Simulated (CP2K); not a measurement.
# CH3BOS (SMILES BSC=O): GFN1-xTB

What is the vertical ionisation energy of CH3BOS at GFN1-xTB? 

Program for the calculation: CP2K 2026.2.

2 further runs of the same task are left out: 2 set aside as unsound or not needed.

### Step 1. The system as given

CH3BOS: 7 atoms, total charge 0, spin state singlet. As SMILES, `BSC=O`. Geometry: relaxed at GFN2-xTB. This is one conformer, not always the lowest.

Bond lengths: B1–S2 1.767 Å, S2–C3 1.787 Å, C3–O4 1.188 Å, B1–H5 1.164 Å, B1–H6 1.164 Å, C3–H7 1.097 Å. Angles: B1–S2–C3 104.0°, S2–C3–O4 125.4°, S2–B1–H5 119.0°, S2–B1–H6 116.8°, S2–C3–H7 109.5°, O4–C3–H7 125.1°, H5–B1–H6 124.1°.

### Step 2. A single-point energy at GFN1-xTB

Input file run.inp:

```
&GLOBAL
 PROJECT_NAME run
 RUN_TYPE ENERGY
 PRINT_LEVEL MEDIUM
&END GLOBAL

&FORCE_EVAL
 METHOD Quickstep
 &DFT
  &QS
   METHOD XTB
   EPS_DEFAULT 1.0E-10
   &XTB
    GFN_TYPE TBLITE
    &TBLITE
     METHOD GFN1
    &END TBLITE
    CHECK_ATOMIC_CHARGES F
   &END XTB
  &END QS
  ! isolated system
  &POISSON
   PERIODIC NONE
   POISSON_SOLVER ANALYTIC
  &END POISSON
  &SCF
   SCF_GUESS ATOMIC
   EPS_SCF 1.0E-06
   MAX_SCF 150
   ADDED_MOS 4
   &DIAGONALIZATION
    ALGORITHM STANDARD
   &END DIAGONALIZATION
   &MIXING
    METHOD DIRECT_P_MIXING
    ALPHA 0.4
   &END MIXING
  &END SCF
  ! extra output
  &PRINT
   &MOMENTS
    PERIODIC F
    REFERENCE COM
    MAX_MOMENT 1
   &END MOMENTS
   &MO ON
    ENERGIES T
    OCCUPATION_NUMBERS T
    NDIGITS 6
    &EACH
     QS_SCF 0
    &END EACH
    ADD_LAST NUMERIC
   &END MO
   &HIRSHFELD OFF
   &END HIRSHFELD
  &END PRINT
 &END DFT
 ! atoms, cell and kinds
 &SUBSYS
  &CELL
   ABC 18.4 17.2 20.5
   PERIODIC NONE
  &END CELL
  &COORD
   B      9.342175     8.244155     9.113085
   S      7.985255     8.637335    10.174575
   C      8.750355     8.932955    11.762645
   O      9.913685     8.857755    11.991105
   H     10.420375     8.240255     9.552005
   H      9.088555     8.004065     8.002555
   H      7.979625     9.195935    12.497445
  &END COORD
 &END SUBSYS
&END FORCE_EVAL
```

Run with:

```sh
$ OMP_NUM_THREADS=1 cp2k.psmp -i run.inp > run.out 2>&1
```

The program printed:

```text
CP2K| version string:                                       CP2K version 2026.2
[...]
 GLOBAL| Method name                                                        CP2K
[...]
 GLOBAL| Run type                                                         ENERGY
[...]
                             - Atoms:                                          7
[...]
                             - Spherical basis functions:                     27
[...]
 Number of electrons:                                                         22
[...]
  *** SCF run converged in    13 steps ***
[...]
  Fermi energy:                                                -0.34336194794604
[...]
 TB_DIPOLE| Moment [Debye]         -2.01473517       0.05264915      -0.74209384
 TB_DIPOLE| Derivative [a.u.]       0.00000000       0.00000000       0.00000000
[...]
 ENERGY| Total FORCE_EVAL ( QS ) energy [hartree]            -13.497715878226716
[...]
```

It took 0.26 s on 1 thread of Arm Neoverse V1, shared host.

### Step 3. The doublet cation, same level

Input file gas.inp:

```
&GLOBAL
  PROJECT gas
  RUN_TYPE ENERGY
  PRINT_LEVEL MEDIUM
&END GLOBAL
&FORCE_EVAL
  METHOD QUICKSTEP
  &DFT
    CHARGE 1
    MULTIPLICITY 2
    LSD T
    &QS
      METHOD XTB
      EPS_DEFAULT 1.0E-10
      &XTB
        GFN_TYPE TBLITE
        &TBLITE
          METHOD GFN1
        &END TBLITE
        CHECK_ATOMIC_CHARGES F
      &END XTB
    &END QS
    &POISSON
      PERIODIC NONE
      POISSON_SOLVER ANALYTIC
    &END POISSON
    ! self-consistent field
    &SCF
      SCF_GUESS ATOMIC
      EPS_SCF 1.0E-06
      MAX_SCF 150
      ADDED_MOS 2
      &DIAGONALIZATION
        ALGORITHM STANDARD
      &END DIAGONALIZATION
      &MIXING
        METHOD DIRECT_P_MIXING
        ALPHA 0.4
      &END MIXING
      &SMEAR ON
        METHOD FERMI_DIRAC
        ELECTRONIC_TEMPERATURE [K] 300
      &END SMEAR
    &END SCF
    ! extra output
    &PRINT
      &MOMENTS
        PERIODIC F
        REFERENCE COM
        MAX_MOMENT 1
      &END MOMENTS
      &MO ON
        ENERGIES T
        OCCUPATION_NUMBERS T
        NDIGITS 6
        &EACH
          QS_SCF 0
        &END EACH
        ADD_LAST NUMERIC
      &END MO
      &HIRSHFELD OFF
      &END HIRSHFELD
    &END PRINT
  &END DFT
  &SUBSYS
    ! box in angstrom
    &CELL
      ABC [angstrom] 18.4 17.2 20.5
      PERIODIC NONE
    &END CELL
    &COORD
      B      9.342175     8.244155     9.113085
      S      7.985255     8.637335    10.174575
      C      8.750355     8.932955    11.762645
      O      9.913685     8.857755    11.991105
      H     10.420375     8.240255     9.552005
      H      9.088555     8.004065     8.002555
      H      7.979625     9.195935    12.497445
    &END COORD
  &END SUBSYS
&END FORCE_EVAL
```

Run with:

```sh
$ OMP_NUM_THREADS=1 cp2k.psmp gas.inp > gas.out
```

The program printed:

```text
CP2K| version string:                                       CP2K version 2026.2
[...]
 GLOBAL| Method name                                                        CP2K
[...]
 GLOBAL| Run type                                                         ENERGY
[...]
                             - Atoms:                                          7
[...]
                             - Spherical basis functions:                     27
[...]
 Number of electrons:                                                         11
[...]
  *** SCF run converged in    23 steps ***
[...]
  Fermi energy:                                                -0.70308946900128
[...]
 TB_DIPOLE| Moment [Debye]         -0.42080301      -0.52206956      -2.49782336
 TB_DIPOLE| Derivative [a.u.]       0.00000000       0.00000000       0.00000000
[...]
 ENERGY| Total FORCE_EVAL ( QS ) energy [hartree]            -12.921750853036507
[...]
```

Wall time 0.3 s (1 thread of Arm Neoverse V1, shared host).

### Step 4. Summary of results

Level: GFN1-xTB.

```
                                                 quantity         value
                             singlet CH3BOS: total energy  -13.49772 Eh
singlet CH3BOS: dipole moment (from atomic charges alone)        2.15 D
                              singlet CH3BOS: HOMO energy     -12.35 eV
                              singlet CH3BOS: LUMO energy      -8.45 eV
                            singlet CH3BOS: HOMO–LUMO gap       3.90 eV
                             doublet cation: total energy  -12.92175 Eh
       doublet cation: HOMO energy (highest over α and β)     -19.29 eV
        doublet cation: LUMO energy (lowest over α and β)     -18.98 eV
       vertical ionisation energy (to the doublet cation)     15.673 eV
```

**Reading.** Removing an electron at fixed nuclei costs 15.67 eV (1512 kJ/mol). xTB total energies overstate such differences by several eV unless an empirical shift is taken off; none is applied here. The dipole (singlet CH3BOS) comes from point charges on the atoms alone, without atomic dipoles, so it is partial.
